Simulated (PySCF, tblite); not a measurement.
# CH3AlBrO2S−: diradical character, part 2 of 4

tblite 0.8.0 and PySCF 2.14.0. Atoms count from 0. The steps go on from the part before.

## Step 8: Diradical character: B3LYP/def2-SVP, geometry of multiplicity 3

Job settings and geometry (Å):

```
{"job": {"kind": "bs", "xc": "B3LYP", "basis": "def2-SVP", "rks": true, "grid": 1}, "charge": -1, "high_spin_multiplicity": 3}
Al     1.344548     1.809608    -0.532783
Br     3.334849     0.567846    -0.186582
S     -0.460031     0.685682     0.492203
C     -0.535890    -0.970817    -0.249806
O     -1.731815     1.343870     0.088139
O     -0.269925     0.398010     1.938331
H     -1.388753    -1.463143     0.242064
H      0.404473    -1.495695    -0.033305
H     -0.697756    -0.875361    -1.330961
```

Method: B3LYP/def2-SVP high-spin, broken-symmetry and restricted single points, gas phase.

Log:

```text
high-spin state, multiplicity 3
final grid: 42960 points
cycle   1  E = -3404.5323722611  dE = -3.568e-02  |g| = 1.476e-01  |ddm| = 6.606e-01
cycle   2  E = -3404.5190398901  dE =  1.333e-02  |g| = 2.289e-01  |ddm| = 3.756e-01
cycle   3  E = -3404.5408419110  dE = -2.180e-02  |g| = 4.005e-02  |ddm| = 2.458e-01
cycle   4  E = -3404.5413808769  dE = -5.390e-04  |g| = 7.242e-03  |ddm| = 4.697e-02
cycle   5  E = -3404.5414219893  dE = -4.111e-05  |g| = 4.355e-03  |ddm| = 2.042e-02
cycle   6  E = -3404.5414326167  dE = -1.063e-05  |g| = 2.572e-03  |ddm| = 9.356e-03
cycle   7  E = -3404.5414374496  dE = -4.833e-06  |g| = 5.920e-04  |ddm| = 6.515e-03
cycle   8  E = -3404.5414379499  dE = -5.002e-07  |g| = 2.427e-04  |ddm| = 3.015e-03
cycle   9  E = -3404.5414380008  dE = -5.090e-08  |g| = 8.593e-05  |ddm| = 8.730e-04
cycle  10  E = -3404.5414380055  dE = -4.692e-09  |g| = 4.233e-05  |ddm| = 1.866e-04
converged SCF energy = -3404.5414380055

broken-symmetry state, M_S = 0, start: spins of the second site flipped
final grid: 42960 points
cycle   1  E = -3404.5807148796  dE = -4.634e-02  |g| = 4.193e-02  |ddm| = 8.393e-01
cycle   2  E = -3404.5868398082  dE = -6.125e-03  |g| = 2.929e-02  |ddm| = 3.068e-01
cycle   3  E = -3404.5883301885  dE = -1.490e-03  |g| = 2.483e-02  |ddm| = 1.053e-01
cycle   4  E = -3404.5894923425  dE = -1.162e-03  |g| = 1.205e-02  |ddm| = 9.070e-02
cycle   5  E = -3404.5905190220  dE = -1.027e-03  |g| = 8.174e-03  |ddm| = 1.239e-01
cycle   6  E = -3404.5910494245  dE = -5.304e-04  |g| = 6.721e-03  |ddm| = 1.044e-01
cycle   7  E = -3404.5913058904  dE = -2.565e-04  |g| = 2.286e-03  |ddm| = 8.797e-02
cycle   8  E = -3404.5913754137  dE = -6.952e-05  |g| = 9.802e-04  |ddm| = 5.676e-02
cycle   9  E = -3404.5913822124  dE = -6.799e-06  |g| = 3.673e-04  |ddm| = 1.942e-02
cycle  10  E = -3404.5913825537  dE = -3.413e-07  |g| = 1.359e-04  |ddm| = 4.248e-03
cycle  11  E = -3404.5913825639  dE = -1.021e-08  |g| = 6.291e-05  |ddm| = 3.906e-04
cycle  12  E = -3404.5913825707  dE = -6.827e-09  |g| = 3.168e-05  |ddm| = 3.968e-04
converged SCF energy = -3404.5913825707

<S^2> high spin = 2.0018, broken symmetry = 0.0000
E(HS) - E(BS) = 10961.57 cm-1
J_noodleman = -10961.57 cm-1
J_unprojected = -5480.78 cm-1
J_yamaguchi = -5475.86 cm-1

restricted closed-shell singlet
final grid: 42960 points
cycle   1  E = -3404.5900648929  dE = -4.298e-03  |g| = 6.017e-02  |ddm| = 5.997e-01
cycle   2  E = -3404.5893659834  dE =  6.989e-04  |g| = 9.112e-02  |ddm| = 2.788e-01
cycle   3  E = -3404.5912845258  dE = -1.919e-03  |g| = 2.007e-02  |ddm| = 1.225e-01
cycle   4  E = -3404.5913778703  dE = -9.334e-05  |g| = 4.263e-03  |ddm| = 3.312e-02
cycle   5  E = -3404.5913814942  dE = -3.624e-06  |g| = 2.311e-03  |ddm| = 7.005e-03
cycle   6  E = -3404.5913825269  dE = -1.033e-06  |g| = 4.022e-04  |ddm| = 2.676e-03
cycle   7  E = -3404.5913825687  dE = -4.181e-08  |g| = 9.003e-05  |ddm| = 6.344e-04
cycle   8  E = -3404.5913825712  dE = -2.537e-09  |g| = 3.717e-05  |ddm| = 1.937e-04
converged SCF energy = -3404.5913825712
```

Wall time 22 s (1 thread of Intel Xeon Platinum 8259CL at 2.50GHz, shared host).

The broken-symmetry state collapsed to a closed shell, so its J has no meaning.

In short:

| quantity | value |
| --- | --- |
| closed shell less high spin | -31.3 kcal/mol |

## Step 9: Diradical character: M06-2X/def2-SVP, geometry of multiplicity 3

The job, as its differences from that of step 8:

```diff
@@ -1,2 +1,2 @@
-{"job": {"kind": "bs", "xc": "B3LYP", "basis": "def2-SVP", "rks": true, "grid": 1}, "charge": -1, "high_spin_multiplicity": 3}
+{"job": {"kind": "bs", "xc": "M06-2X", "basis": "def2-SVP", "rks": true, "grid": 2}, "charge": -1, "high_spin_multiplicity": 3}
 Al     1.344548     1.809608    -0.532783
```

Level: M06-2X/def2-SVP high-spin, broken-symmetry and restricted single points, gas phase.

Log:

```text
high-spin state, multiplicity 3
final grid: 86456 points
cycle   1  E = -3404.3765872554  dE =  1.329e-02  |g| = 1.732e-01  |ddm| = 7.463e-01
cycle   2  E = -3404.3948919941  dE = -1.830e-02  |g| = 2.152e-01  |ddm| = 6.231e-01
cycle   3  E = -3404.4164485127  dE = -2.156e-02  |g| = 3.291e-02  |ddm| = 2.584e-01
cycle   4  E = -3404.4179295130  dE = -1.481e-03  |g| = 2.052e-02  |ddm| = 1.214e-01
cycle   5  E = -3404.4182576509  dE = -3.281e-04  |g| = 9.181e-03  |ddm| = 4.388e-02
cycle   6  E = -3404.4183386219  dE = -8.097e-05  |g| = 4.859e-03  |ddm| = 2.410e-02
cycle   7  E = -3404.4183673004  dE = -2.868e-05  |g| = 2.102e-03  |ddm| = 1.440e-02
cycle   8  E = -3404.4183780941  dE = -1.079e-05  |g| = 6.731e-04  |ddm| = 1.249e-02
cycle   9  E = -3404.4183793268  dE = -1.233e-06  |g| = 2.192e-04  |ddm| = 4.655e-03
cycle  10  E = -3404.4183794135  dE = -8.668e-08  |g| = 9.494e-05  |ddm| = 1.118e-03
cycle  11  E = -3404.4183794228  dE = -9.350e-09  |g| = 2.724e-05  |ddm| = 2.886e-04
converged SCF energy = -3404.4183794228

broken-symmetry state, M_S = 0, start: spins of the second site flipped
final grid: 86456 points
cycle   1  E = -3404.4457588193  dE = -3.698e-02  |g| = 4.475e-02  |ddm| = 6.290e-01
cycle   2  E = -3404.4549048385  dE = -9.146e-03  |g| = 2.560e-02  |ddm| = 3.216e-01
cycle   3  E = -3404.4585638558  dE = -3.659e-03  |g| = 2.291e-02  |ddm| = 1.704e-01
cycle   4  E = -3404.4608237475  dE = -2.260e-03  |g| = 1.495e-02  |ddm| = 1.342e-01
cycle   5  E = -3404.4626397952  dE = -1.816e-03  |g| = 9.818e-03  |ddm| = 1.421e-01
cycle   6  E = -3404.4639691068  dE = -1.329e-03  |g| = 6.076e-03  |ddm| = 1.514e-01
cycle   7  E = -3404.4645103389  dE = -5.412e-04  |g| = 3.767e-03  |ddm| = 9.968e-02
cycle   8  E = -3404.4647741933  dE = -2.639e-04  |g| = 2.405e-03  |ddm| = 9.415e-02
cycle   9  E = -3404.4648173787  dE = -4.319e-05  |g| = 1.218e-03  |ddm| = 3.731e-02
cycle  10  E = -3404.4648243945  dE = -7.016e-06  |g| = 5.317e-04  |ddm| = 1.335e-02
cycle  11  E = -3404.4648263427  dE = -1.948e-06  |g| = 2.055e-04  |ddm| = 9.922e-03
cycle  12  E = -3404.4648264264  dE = -8.372e-08  |g| = 9.909e-05  |ddm| = 1.734e-03
cycle  13  E = -3404.4648264486  dE = -2.224e-08  |g| = 5.702e-05  |ddm| = 1.086e-03
cycle  14  E = -3404.4648264507  dE = -2.105e-09  |g| = 1.228e-05  |ddm| = 1.173e-04
converged SCF energy = -3404.4648264507

<S^2> high spin = 2.0035, broken symmetry = 0.0000
E(HS) - E(BS) = 10193.94 cm-1
J_noodleman = -10193.94 cm-1
J_unprojected = -5096.97 cm-1
J_yamaguchi = -5088.08 cm-1

restricted closed-shell singlet
final grid: 86456 points
cycle   1  E = -3404.4641861177  dE = -7.681e-03  |g| = 4.274e-02  |ddm| = 5.726e-01
cycle   2  E = -3404.4644833905  dE = -2.973e-04  |g| = 3.634e-02  |ddm| = 1.241e-01
cycle   3  E = -3404.4647986036  dE = -3.152e-04  |g| = 1.135e-02  |ddm| = 5.084e-02
cycle   4  E = -3404.4648246610  dE = -2.606e-05  |g| = 2.052e-03  |ddm| = 1.332e-02
cycle   5  E = -3404.4648262149  dE = -1.554e-06  |g| = 6.840e-04  |ddm| = 4.449e-03
cycle   6  E = -3404.4648264165  dE = -2.016e-07  |g| = 2.856e-04  |ddm| = 1.989e-03
cycle   7  E = -3404.4648264451  dE = -2.859e-08  |g| = 1.462e-04  |ddm| = 7.254e-04
cycle   8  E = -3404.4648264505  dE = -5.446e-09  |g| = 3.743e-05  |ddm| = 2.805e-04
converged SCF energy = -3404.4648264505
```

Run time: 52 s. Hardware: 1 thread of Intel Xeon Platinum 8259CL at 2.50GHz, shared host.

The broken-symmetry state collapsed to a closed shell, so its J has no meaning.

Key values:

| quantity | value |
| --- | --- |
| closed shell less high spin | -29.1 kcal/mol |

## Step 10: Diradical character: CASSCF and SC-NEVPT2/def2-SVP, X2C (2,2) in n-hexane, geometry of multiplicity 3

The job, as its differences from that of step 9:

```diff
@@ -1,2 +1,2 @@
-{"job": {"kind": "bs", "xc": "M06-2X", "basis": "def2-SVP", "rks": true, "grid": 2}, "charge": -1, "high_spin_multiplicity": 3}
+{"job": {"kind": "cas", "basis": "def2-SVP", "active": "natural", "max": 8, "solvent": "n-hexane", "x2c": true}, "charge": -1, "high_spin_multiplicity": 3}
 Al     1.344548     1.809608    -0.532783
```

Level: CASSCF and SC-NEVPT2/def2-SVP spin states, scalar X2C, IEF-PCM n-hexane.

Log:

```text
start orbitals: natural orbitals of the high-spin HF determinant (converged)
active space: 2 electrons in 2 orbitals, 44 closed; orbitals optimised for multiplicities 3 1
macro   0  E = -3426.7347404747  dE =  0.000e+00  |g| = 1.004e-01
macro   1  E = -3426.7373391808  dE = -2.599e-03  |g| = 3.118e-02
macro   2  E = -3426.7377011349  dE = -3.620e-04  |g| = 1.435e-02
macro   3  E = -3426.7377291518  dE = -2.802e-05  |g| = 8.331e-03
macro   4  E = -3426.7377372102  dE = -8.058e-06  |g| = 2.499e-03
macro   5  E = -3426.7377380250  dE = -8.147e-07  |g| = 7.910e-04
macro   6  E = -3426.7377381314  dE = -1.064e-07  |g| = 3.022e-04
macro   7  E = -3426.7377381525  dE = -2.111e-08  |g| = 1.741e-04
CASSCF converged, mean energy = -3426.7377381525
2S+1 = 3  root 0  E(CAS) = -3426.71809540  E(NEVPT2) = -3427.63903918  occupations 1.000 1.000
2S+1 = 1  root 0  E(CAS) = -3426.75738091  E(NEVPT2) = -3427.68529165  occupations 1.874 0.126
2S+1 = 1  root 1  E(CAS) = -3426.59831367  E(NEVPT2) = -3427.57154471  occupations 1.054 0.946
2S+1 = 1  root 2  E(CAS) = -3426.51026285  E(NEVPT2) = -3427.47745929  occupations 1.875 0.125
D(spin-spin) = -0.1417 cm-1, E/D = 0.088
D(spin-orbit) = -0.0800 cm-1, D(total) = 0.1065 cm-1, E/D = 0.304
```

Run time: 11 s. Hardware: 1 thread of Intel Xeon Platinum 8259CL at 2.50GHz, shared host.

The solvent's field is frozen at that of the high-spin determinant; only differences between these total energies have meaning.

In short:

| quantity | value |
| --- | --- |
| low less high spin (NEVPT2) | -29.0 kcal/mol |
| diradical index y0 | 0.13 |
| zero-field D | 0.106 cm⁻¹ |

## Step 11: Diradical character: HF/def2-SVP, X2C, geometry of multiplicity 3

The job, as its differences from that of step 10:

```diff
@@ -1,2 +1,2 @@
-{"job": {"kind": "cas", "basis": "def2-SVP", "active": "natural", "max": 8, "solvent": "n-hexane", "x2c": true}, "charge": -1, "high_spin_multiplicity": 3}
+{"job": {"kind": "bs", "xc": "HF", "basis": "def2-SVP", "rks": true, "grid": 1, "x2c": true}, "charge": -1, "high_spin_multiplicity": 3}
 Al     1.344548     1.809608    -0.532783
```

Method: HF/def2-SVP high-spin, broken-symmetry and restricted single points, scalar X2C, gas phase.

Log:

```text
high-spin state, multiplicity 3
final grid: 42960 points
cycle   1  E = -3426.4337324471  dE =  4.025e-02  |g| = 6.848e-01  |ddm| = 2.571e+00
cycle   2  E = -3426.5574172586  dE = -1.237e-01  |g| = 5.242e-01  |ddm| = 1.175e+00
cycle   3  E = -3426.6717540544  dE = -1.143e-01  |g| = 6.581e-02  |ddm| = 5.108e-01
cycle   4  E = -3426.6801453333  dE = -8.391e-03  |g| = 2.755e-02  |ddm| = 2.354e-01
cycle   5  E = -3426.6819391349  dE = -1.794e-03  |g| = 1.501e-02  |ddm| = 1.038e-01
cycle   6  E = -3426.6825848718  dE = -6.457e-04  |g| = 7.500e-03  |ddm| = 7.016e-02
cycle   7  E = -3426.6827547656  dE = -1.699e-04  |g| = 4.347e-03  |ddm| = 3.701e-02
cycle   8  E = -3426.6827937276  dE = -3.896e-05  |g| = 2.122e-03  |ddm| = 1.689e-02
cycle   9  E = -3426.6828061583  dE = -1.243e-05  |g| = 6.805e-04  |ddm| = 1.245e-02
cycle  10  E = -3426.6828073253  dE = -1.167e-06  |g| = 2.792e-04  |ddm| = 3.333e-03
cycle  11  E = -3426.6828075189  dE = -1.936e-07  |g| = 1.153e-04  |ddm| = 1.376e-03
cycle  12  E = -3426.6828075489  dE = -2.999e-08  |g| = 4.856e-05  |ddm| = 4.953e-04
cycle  13  E = -3426.6828075537  dE = -4.790e-09  |g| = 2.288e-05  |ddm| = 1.821e-04
converged SCF energy = -3426.6828075537

broken-symmetry state, M_S = 0, start: spins of the second site flipped
final grid: 42960 points
cycle   1  E = -3426.6944792132  dE = -2.892e-02  |g| = 4.730e-02  |ddm| = 3.779e-01
cycle   2  E = -3426.7032478132  dE = -8.769e-03  |g| = 2.843e-02  |ddm| = 1.975e-01
cycle   3  E = -3426.7086713769  dE = -5.424e-03  |g| = 1.276e-02  |ddm| = 2.333e-01
cycle   4  E = -3426.7095528469  dE = -8.815e-04  |g| = 8.050e-03  |ddm| = 7.853e-02
cycle   5  E = -3426.7099752287  dE = -4.224e-04  |g| = 3.680e-03  |ddm| = 7.436e-02
cycle   6  E = -3426.7100426520  dE = -6.742e-05  |g| = 1.534e-03  |ddm| = 2.878e-02
cycle   7  E = -3426.7100554166  dE = -1.276e-05  |g| = 6.029e-04  |ddm| = 1.377e-02
cycle   8  E = -3426.7100570167  dE = -1.600e-06  |g| = 3.184e-04  |ddm| = 5.050e-03
cycle   9  E = -3426.7100573038  dE = -2.872e-07  |g| = 1.632e-04  |ddm| = 2.219e-03
cycle  10  E = -3426.7100573695  dE = -6.562e-08  |g| = 8.933e-05  |ddm| = 7.439e-04
cycle  11  E = -3426.7100573945  dE = -2.499e-08  |g| = 3.808e-05  |ddm| = 6.027e-04
cycle  12  E = -3426.7100573995  dE = -5.083e-09  |g| = 1.442e-05  |ddm| = 2.472e-04
converged SCF energy = -3426.7100573995

<S^2> high spin = 2.0033, broken symmetry = 0.4098
E(HS) - E(BS) = 5980.65 cm-1
J_noodleman = -5980.65 cm-1
J_unprojected = -2990.32 cm-1
J_yamaguchi = -3753.29 cm-1

restricted closed-shell singlet
final grid: 42960 points
cycle   1  E = -3426.7059000233  dE = -7.262e-03  |g| = 2.817e-02  |ddm| = 3.585e-01
cycle   2  E = -3426.7063597753  dE = -4.598e-04  |g| = 1.131e-02  |ddm| = 7.521e-02
cycle   3  E = -3426.7064239863  dE = -6.421e-05  |g| = 6.295e-03  |ddm| = 2.555e-02
cycle   4  E = -3426.7064428160  dE = -1.883e-05  |g| = 1.642e-03  |ddm| = 1.389e-02
cycle   5  E = -3426.7064448009  dE = -1.985e-06  |g| = 5.522e-04  |ddm| = 4.678e-03
cycle   6  E = -3426.7064451103  dE = -3.094e-07  |g| = 2.021e-04  |ddm| = 2.308e-03
cycle   7  E = -3426.7064451387  dE = -2.841e-08  |g| = 7.634e-05  |ddm| = 7.249e-04
cycle   8  E = -3426.7064451429  dE = -4.178e-09  |g| = 2.955e-05  |ddm| = 2.788e-04
converged SCF energy = -3426.7064451429
```

Run time: 10 s. Hardware: 1 thread of Intel Xeon Platinum 8259CL at 2.50GHz, shared host.

J and the spin gap of this run are not to be taken as properties: the broken-symmetry state has ⟨S²⟩ 0.41 where antiparallel sites give about 1.0, so the electrons meant to stay apart are largely paired.

From this job:

| quantity | value |
| --- | --- |
| closed shell less high spin | -14.8 kcal/mol |

## Step 12: Diradical character (CH₃AlBrO₂S− (quintet)): CASSCF and SC-NEVPT2/def2-SVP (4,4), other SCF options, geometry of multiplicity 3

The job, as its differences from that of step 11:

```diff
@@ -1,2 +1,2 @@
-{"job": {"kind": "bs", "xc": "HF", "basis": "def2-SVP", "rks": true, "grid": 1, "x2c": true}, "charge": -1, "high_spin_multiplicity": 3}
+{"job": {"kind": "cas", "basis": "def2-SVP", "active": "magnetic", "scf": {"max_cycle": 88}, "max_cycle": 30}, "charge": -1, "high_spin_multiplicity": 5}
 Al     1.344548     1.809608    -0.532783
```

Method: CASSCF and SC-NEVPT2/def2-SVP spin states, gas phase.

Log:

```text
start orbitals: natural orbitals of the high-spin HF determinant (not converged)
active space: 4 electrons in 4 orbitals, 43 closed; orbitals optimised for multiplicities 5 3 1
macro   0  E = -3400.4334954916  dE =  0.000e+00  |g| = 4.204e-01
macro   1  E = -3400.4492545101  dE = -1.576e-02  |g| = 2.288e-01
macro   2  E = -3400.4538970038  dE = -4.642e-03  |g| = 7.099e-02
macro   3  E = -3400.4550660537  dE = -1.169e-03  |g| = 4.708e-02
macro   4  E = -3400.4556603257  dE = -5.943e-04  |g| = 2.940e-02
macro   5  E = -3400.4559724242  dE = -3.121e-04  |g| = 1.592e-02
macro   6  E = -3400.4561148432  dE = -1.424e-04  |g| = 1.550e-02
macro   7  E = -3400.4562123570  dE = -9.751e-05  |g| = 1.069e-02
macro   8  E = -3400.4562482404  dE = -3.588e-05  |g| = 5.991e-03
macro   9  E = -3400.4562639168  dE = -1.568e-05  |g| = 2.890e-03
macro  10  E = -3400.4562698422  dE = -5.925e-06  |g| = 2.119e-03
macro  11  E = -3400.4562761982  dE = -6.356e-06  |g| = 2.399e-03
macro  12  E = -3400.4562825908  dE = -6.393e-06  |g| = 2.861e-03
macro  13  E = -3400.4562887858  dE = -6.195e-06  |g| = 2.460e-03
macro  14  E = -3400.4562923940  dE = -3.608e-06  |g| = 1.434e-03
macro  15  E = -3400.4562934491  dE = -1.055e-06  |g| = 7.340e-04
macro  16  E = -3400.4562943671  dE = -9.180e-07  |g| = 8.092e-04
macro  17  E = -3400.4562945152  dE = -1.481e-07  |g| = 5.285e-04
macro  18  E = -3400.4562946368  dE = -1.216e-07  |g| = 3.582e-04
macro  19  E = -3400.4562946938  dE = -5.700e-08  |g| = 2.042e-04
CASSCF converged, mean energy = -3400.4562946938
2S+1 = 5  root 0  E(CAS) = -3400.28228403  E(NEVPT2) = -3401.23919882  occupations 1.000 1.000 1.000 1.000
2S+1 = 3  root 0  E(CAS) = -3400.52432891  E(NEVPT2) = -3401.45314426  occupations 1.995 1.000 1.000 0.005
2S+1 = 1  root 0  E(CAS) = -3400.56227114  E(NEVPT2) = -3401.49813966  occupations 1.996 1.888 0.111 0.006
D(spin-spin) = 0.0153 cm-1, E/D = 0.294
```

It took 29 s on 1 thread of Intel Xeon Platinum 8259CL at 2.50GHz, shared host.

**Diagnosis.** The input is at fault (high-spin multiplicity too high), so its values are no properties of the molecule.

## Step 13: Diradical character: CASSCF and SC-NEVPT2/def2-SVP (2,2), geometry of multiplicity 1

Job settings and geometry (Å):

```
{"job": {"kind": "cas", "basis": "def2-SVP", "active": "magnetic"}, "charge": -1, "high_spin_multiplicity": 3}
Al     1.565953     2.105393     0.112288
Br     2.725561     0.278414    -1.019255
S     -0.425868     0.698201     0.506722
C     -0.418665    -0.995353    -0.154251
O     -1.578627     1.341286    -0.196723
O     -0.558284     0.497807     1.983257
H     -1.396730    -1.396352     0.149237
H      0.406100    -1.564533     0.292943
H     -0.319742    -0.964863    -1.246918
```

Level: CASSCF and SC-NEVPT2/def2-SVP spin states, gas phase.

Log:

```text
start orbitals: natural orbitals of the high-spin HF determinant (converged)
active space: 2 electrons in 2 orbitals, 44 closed; orbitals optimised for multiplicities 3 1
macro   0  E = -3400.5405550333  dE =  0.000e+00  |g| = 9.633e-02
macro   1  E = -3400.5429009825  dE = -2.346e-03  |g| = 2.864e-02
macro   2  E = -3400.5432046307  dE = -3.036e-04  |g| = 8.892e-03
macro   3  E = -3400.5432227312  dE = -1.810e-05  |g| = 3.792e-03
macro   4  E = -3400.5432270246  dE = -4.293e-06  |g| = 1.521e-03
macro   5  E = -3400.5432273118  dE = -2.872e-07  |g| = 6.524e-04
macro   6  E = -3400.5432273586  dE = -4.679e-08  |g| = 2.705e-04
CASSCF converged, mean energy = -3400.5432273586
2S+1 = 3  root 0  E(CAS) = -3400.51038824  E(NEVPT2) = -3401.43262734  occupations 1.000 1.000
2S+1 = 1  root 0  E(CAS) = -3400.57606648  E(NEVPT2) = -3401.50629160  occupations 1.915 0.085
2S+1 = 1  root 1  E(CAS) = -3400.38861326  E(NEVPT2) = -3401.36033988  occupations 1.007 0.993
2S+1 = 1  root 2  E(CAS) = -3400.27502660  E(NEVPT2) = -3401.24322625  occupations 1.915 0.085
D(spin-spin) = -0.1549 cm-1, E/D = 0.073
D(spin-orbit) = -0.0269 cm-1, D(total) = -0.1414 cm-1, E/D = 0.055
```

Run time: 11 s. Hardware: 1 thread of Intel Xeon Platinum 8259CL at 2.50GHz, shared host.

In short:

| quantity | value |
| --- | --- |
| low less high spin (NEVPT2) | -46.2 kcal/mol |
| diradical index y0 | 0.09 |
| zero-field D | -0.141 cm⁻¹ |

## Step 14: Diradical character: CASSCF and SC-NEVPT2/def2-SVP (2,2), geometry of multiplicity 1

The job, as its differences from that of step 13:

```diff
@@ -1,2 +1,2 @@
-{"job": {"kind": "cas", "basis": "def2-SVP", "active": "magnetic"}, "charge": -1, "high_spin_multiplicity": 3}
+{"job": {"kind": "cas", "basis": "def2-SVP", "active": "natural", "max": 6, "thr": 0.006, "orbitals": "low"}, "charge": -1, "high_spin_multiplicity": 3}
 Al     1.565953     2.105393     0.112288
```

Method: CASSCF and SC-NEVPT2/def2-SVP spin states, gas phase.

Log:

```text
start orbitals: natural orbitals of the high-spin HF determinant (converged)
active space: 2 electrons in 2 orbitals, 44 closed; orbitals optimised for multiplicities 1
macro   0  E = -3400.5685981618  dE =  0.000e+00  |g| = 1.934e-01
macro   1  E = -3400.5798822184  dE = -1.128e-02  |g| = 4.810e-02
macro   2  E = -3400.5809441378  dE = -1.062e-03  |g| = 2.243e-02
macro   3  E = -3400.5810435965  dE = -9.946e-05  |g| = 7.740e-03
macro   4  E = -3400.5810593790  dE = -1.578e-05  |g| = 3.068e-03
macro   5  E = -3400.5810606016  dE = -1.223e-06  |g| = 1.413e-03
macro   6  E = -3400.5810608296  dE = -2.280e-07  |g| = 5.292e-04
macro   7  E = -3400.5810608505  dE = -2.091e-08  |g| = 2.530e-04
CASSCF converged, mean energy = -3400.5810608505
2S+1 = 3  root 0  E(CAS) = -3400.47023340  E(NEVPT2) = -3401.41013208  occupations 1.000 1.000
2S+1 = 1  root 0  E(CAS) = -3400.58106085  E(NEVPT2) = -3401.50619203  occupations 1.919 0.081
2S+1 = 1  root 1  E(CAS) = -3400.30464843  E(NEVPT2) = -3401.32402681  occupations 1.002 0.998
2S+1 = 1  root 2  E(CAS) = -3400.16125071  E(NEVPT2) = -3401.21152052  occupations 1.919 0.081
D(spin-spin) = -0.2356 cm-1, E/D = 0.007
D(spin-orbit) = 0.0114 cm-1, D(total) = -0.2413 cm-1, E/D = 0.030
```

Wall time 6.4 s (1 thread of Intel Xeon Platinum 8259CL at 2.50GHz, shared host).

J and the spin gap of this run are not to be taken as properties: the orbitals were optimised for multiplicity 1 alone, so the other state lies too high.

(Continued in part 3 of 4.)
